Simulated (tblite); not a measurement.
# HfBr4 (SMILES [Br][Hf]([Br])([Br])[Br]): levels of theory compared

We compute a comparison of 4 runs (GFN2-xTB, IPEA1-xTB) of HfBr4. Input form: a Python script.

Program for the calculation: tblite 0.8.0.

1 further run of the same task is left out (set aside as unsound or not needed).

## (1) The structure to begin with

HfBr4 has 5 atoms, charge 0, and is taken as a singlet. SMILES: `[Br][Hf]([Br])([Br])[Br]`. The shape comes from GFN2-xTB, which is rough for such elements, and wasn't checked as a minimum.

Bond lengths: Hf1–Br2 2.492 Å, Hf1–Br3 2.492 Å, Hf1–Br4 2.493 Å, Hf1–Br5 2.491 Å. Angles: Br2–Hf1–Br3 109.5°, Br2–Hf1–Br4 109.5°, Br2–Hf1–Br5 109.5°, Br3–Hf1–Br4 109.5°, Br3–Hf1–Br5 109.5°, Br4–Hf1–Br5 109.5°.

## (2) A calculation of the kind “dissociation” at GFN2-xTB (run 1)

Input file script.py:

```python
import json
import numpy as np
from tblite.interface import Calculator
from tblite.interface import symbols_to_numbers

geometry = """
Hf     0.000110    -0.000450    -0.000230
Br     0.009830    -0.015980     2.491680
Br     2.346300     0.010090    -0.839490
Br    -1.181850     2.037830    -0.813400
Br    -1.174400    -2.031490    -0.838560
"""
lines = [l.split() for l in geometry.strip().splitlines()]
symbols = [l[0] for l in lines]
numbers = np.array(symbols_to_numbers(symbols))
positions = np.array([l[1:4] for l in lines], float) / 0.529177210903

def run(atoms, charge, uhf):
    calculator = Calculator("GFN2-xTB", numbers[atoms], positions[atoms], charge=charge, uhf=uhf)
    calculator.set("verbosity", 0)
    return calculator.singlepoint()

res = run(list(range(len(numbers))), 0, 0)
a, b = [0, 2, 3, 4], [1]  # atoms on either side of the bond
channels = [[0, 1, 0, 1], [1, 0, -1, 0], [-1, 0, 1, 0]]  # charge and unpaired electrons of a, then of b
print(f"whole molecule: E = {res.get('energy'):.8f} Eh")
print("fragment a:", " ".join(symbols[i] for i in a), "  fragment b:", " ".join(symbols[i] for i in b))
de = []
for qa, na, qb, nb in channels:
    ea, eb = run(a, qa, na).get("energy"), run(b, qb, nb).get("energy")
    de.append(float(ea + eb - res.get("energy")))
    print(f"a({qa:+d}, {na}) + b({qb:+d}, {nb}): E(a) = {ea:.6f}, E(b) = {eb:.6f} Eh, snapping energy {de[-1] * 2625.4996:.3f} kJ/mol")
out = {k: np.asarray(res.get(k)).tolist() for k in ("energy", "gradient", "charges", "dipole", "orbital-energies", "orbital-occupations")}
out.update(symbols=symbols, positions=(positions * 0.529177210903).tolist(), snap=de)
json.dump(out, open("results.json", "w"))
```

Command:

```sh
$ python script.py
```

The log of the run:

```text
whole molecule: E = -18.07929411 Eh
fragment a: Hf Br Br Br   fragment b: Br
a(+0, 1) + b(+0, 1): E(a) = -13.870783, E(b) = -4.048339 Eh, snapping energy 420.530 kJ/mol
a(+1, 0) + b(-1, 0): E(a) = -13.446893, E(b) = -4.332231 Eh, snapping energy 788.095 kJ/mol
a(-1, 0) + b(+1, 0): E(a) = -14.122940, E(b) = -3.367265 Eh, snapping energy 1546.655 kJ/mol
```

Run time: 0.58 s. Hardware: 1 thread of Intel Xeon at 2.50GHz (Skylake/Cascade Lake), shared host; peak memory 0.069 GiB.

## (3) A calculation of the kind “dissociation” at IPEA1-xTB (run 2)

Input file geom.xyz:

```xyz
5

Hf     0.000110    -0.000450    -0.000230
Br     0.009830    -0.015980     2.491680
Br     2.346300     0.010090    -0.839490
Br    -1.181850     2.037830    -0.813400
Br    -1.174400    -2.031490    -0.838560
```

Input file job.py:

```python
"""IPEA1-xTB bond snapping energies"""
import json
import numpy as np
from tblite.interface import Calculator
from tblite.interface import symbols_to_numbers

symbols = list(map(str, np.loadtxt("geom.xyz", skiprows=2, usecols=0, dtype=str, ndmin=1)))
numbers = np.array(symbols_to_numbers(symbols))
positions = np.loadtxt("geom.xyz", skiprows=2, usecols=(1, 2, 3), ndmin=2) / 0.529177210903

def run(atoms, charge, uhf):
    calc = Calculator("IPEA1-xTB", numbers[atoms], positions[atoms], charge=charge, uhf=uhf)
    calc.set("verbosity", 0)
    calc.add("spin-polarization", 1.0)
    return calc.singlepoint()

sp = run(list(range(len(numbers))), 0, 0)
a, b = [0, 1, 2, 3], [4]  # atoms on either side of the bond
channels = [[0, 1, 0, 1], [1, 0, -1, 0], [-1, 0, 1, 0]]  # charge and unpaired electrons of a, then of b
print(f"whole molecule: E = {sp.get('energy'):.8f} Eh")
print("fragment a:", " ".join(symbols[i] for i in a), "  fragment b:", " ".join(symbols[i] for i in b))
de = []
for qa, na, qb, nb in channels:
    ea, eb = run(a, qa, na).get("energy"), run(b, qb, nb).get("energy")
    de.append(float(ea + eb - sp.get("energy")))
    print(f"a({qa:+d}, {na}) + b({qb:+d}, {nb}): E(a) = {ea:.6f}, E(b) = {eb:.6f} Eh, snapping energy {de[-1] * 2625.4996:.3f} kJ/mol")
out = {k: np.asarray(sp.get(k)).tolist() for k in ("energy", "gradient", "charges", "dipole", "orbital-energies", "orbital-occupations")}
out.update(symbols=symbols, positions=(positions * 0.529177210903).tolist(), snap=de)
json.dump(out, open("results.json", "w"))
```

Command:

```sh
$ python job.py
```

The log of the run:

```text
whole molecule: E = -16.92586976 Eh
fragment a: Hf Br Br Br   fragment b: Br
a(+0, 1) + b(+0, 1): E(a) = -12.902097, E(b) = -3.824877 Eh, snapping energy 522.202 kJ/mol
a(+1, 0) + b(-1, 0): E(a) = -12.480418, E(b) = -3.957114 Eh, snapping energy 1282.131 kJ/mol
a(-1, 0) + b(+1, 0): E(a) = -13.057738, E(b) = -3.051921 Eh, snapping energy 2142.960 kJ/mol
```

Wall time 0.61 s (1 thread of Intel Xeon at 2.50GHz (Skylake/Cascade Lake), shared host); peak memory 0.069 GiB.

Run 3 isn't shown in full; the table further down has it.

## (4) A calculation of the kind “dissociation” at IPEA1-xTB (ALPB dioxane) (run 4)

Input file input.xyz:

```xyz
5

Hf     0.000110    -0.000450    -0.000230
Br     0.009830    -0.015980     2.491680
Br     2.346300     0.010090    -0.839490
Br    -1.181850     2.037830    -0.813400
Br    -1.174400    -2.031490    -0.838560
```

Input file calc.py:

```python
"""IPEA1-xTB bond snapping energies"""
import json
import numpy as np
from tblite.interface import Calculator
from tblite.interface import symbols_to_numbers

symbols = list(map(str, np.loadtxt("input.xyz", skiprows=2, usecols=0, dtype=str, ndmin=1)))
numbers = np.array(symbols_to_numbers(symbols))
positions = np.loadtxt("input.xyz", skiprows=2, usecols=(1, 2, 3), ndmin=2) / 0.5291772

def run(atoms, charge, uhf):
    tb = Calculator("IPEA1-xTB", numbers[atoms], positions[atoms], charge=charge, uhf=uhf)
    tb.set("verbosity", 0)
    tb.add("alpb-solvation", "dioxane")
    return tb.singlepoint()

sp = run(list(range(len(numbers))), 0, 0)
a, b = [0, 1, 3, 4], [2]  # atoms on either side of the bond
channels = [[0, 1, 0, 1], [1, 0, -1, 0], [-1, 0, 1, 0]]  # charge and unpaired electrons of a, then of b
print(f"whole molecule: E = {sp.get('energy'):.8f} Eh")
print("fragment a:", " ".join(symbols[i] for i in a), "  fragment b:", " ".join(symbols[i] for i in b))
de = []
for qa, na, qb, nb in channels:
    ea, eb = run(a, qa, na).get("energy"), run(b, qb, nb).get("energy")
    de.append(float(ea + eb - sp.get("energy")))
    print(f"a({qa:+d}, {na}) + b({qb:+d}, {nb}): E(a) = {ea:.6f}, E(b) = {eb:.6f} Eh, snapping energy {de[-1] * 627.5095:.3f} kcal/mol")
out = {k: np.asarray(sp.get(k)).tolist() for k in ("energy", "gradient", "charges", "dipole", "orbital-energies", "orbital-occupations")}
out.update(symbols=symbols, positions=(positions * 0.529177210903).tolist(), snap=de)
json.dump(out, open("results.json", "w"))
```

Command:

```sh
$ python calc.py
```

The log of the run:

```text
whole molecule: E = -16.94098442 Eh
fragment a: Hf Br Br Br   fragment b: Br
a(+0, 1) + b(+0, 1): E(a) = -12.905466, E(b) = -3.820654 Eh, snapping energy 134.830 kcal/mol
a(+1, 0) + b(-1, 0): E(a) = -12.543002, E(b) = -4.039950 Eh, snapping energy 224.669 kcal/mol
a(-1, 0) + b(+1, 0): E(a) = -13.107563, E(b) = -3.134758 Eh, snapping energy 438.418 kcal/mol
```

Run time: 1.3 s. Hardware: 1 thread of Intel Xeon at 2.50GHz (Skylake/Cascade Lake), shared host; peak memory 0.069 GiB.

## (5) Overview of the runs

| run | level | fragment atoms | spin polarization | energy (Eh) | dipole moment (D) | HOMO energy (eV) | LUMO energy (eV) | wall time |
| --- | --- | --- | --- | --- | --- | --- | --- | --- |
| 1 | GFN2-xTB | ((1, 3, 4, 5), (2)) | – | -18.079294 | 0.01 | -12.49 | -9.38 | 0.58 s |
| 2 | IPEA1-xTB | ((1, 2, 3, 4), (5)) | 1 | -16.925870 | 0.01 | -11.40 | -8.52 | 0.61 s |
| 3 | IPEA1-xTB (ALPB aniline) | ((1, 3, 4, 5), (2)) | – | -16.942289 | 0.01 | -11.38 | -8.48 | 0.97 s |
| 4 | IPEA1-xTB (ALPB dioxane) | ((1, 2, 4, 5), (3)) | – | -16.940984 | 0.01 | -11.24 | -8.32 | 1.3 s |

## (6) Outcome

```
                       quantity         value
            run 4: total energy  -16.94098 Eh
           run 4: dipole moment        0.01 D
             run 4: HOMO energy     -11.24 eV
             run 4: LUMO energy      -8.32 eV
           run 4: HOMO–LUMO gap       2.92 eV
run 4: largest force on an atom    0.610 eV/Å
```

In words: The HOMO–LUMO gap runs from 2.88 eV (IPEA1-xTB) to 3.11 eV (GFN2-xTB). Force-field and semi-empirical energies have zeros of their own, so their totals don't compare. All runs together took 3.5 s, the longest 1.3 s.
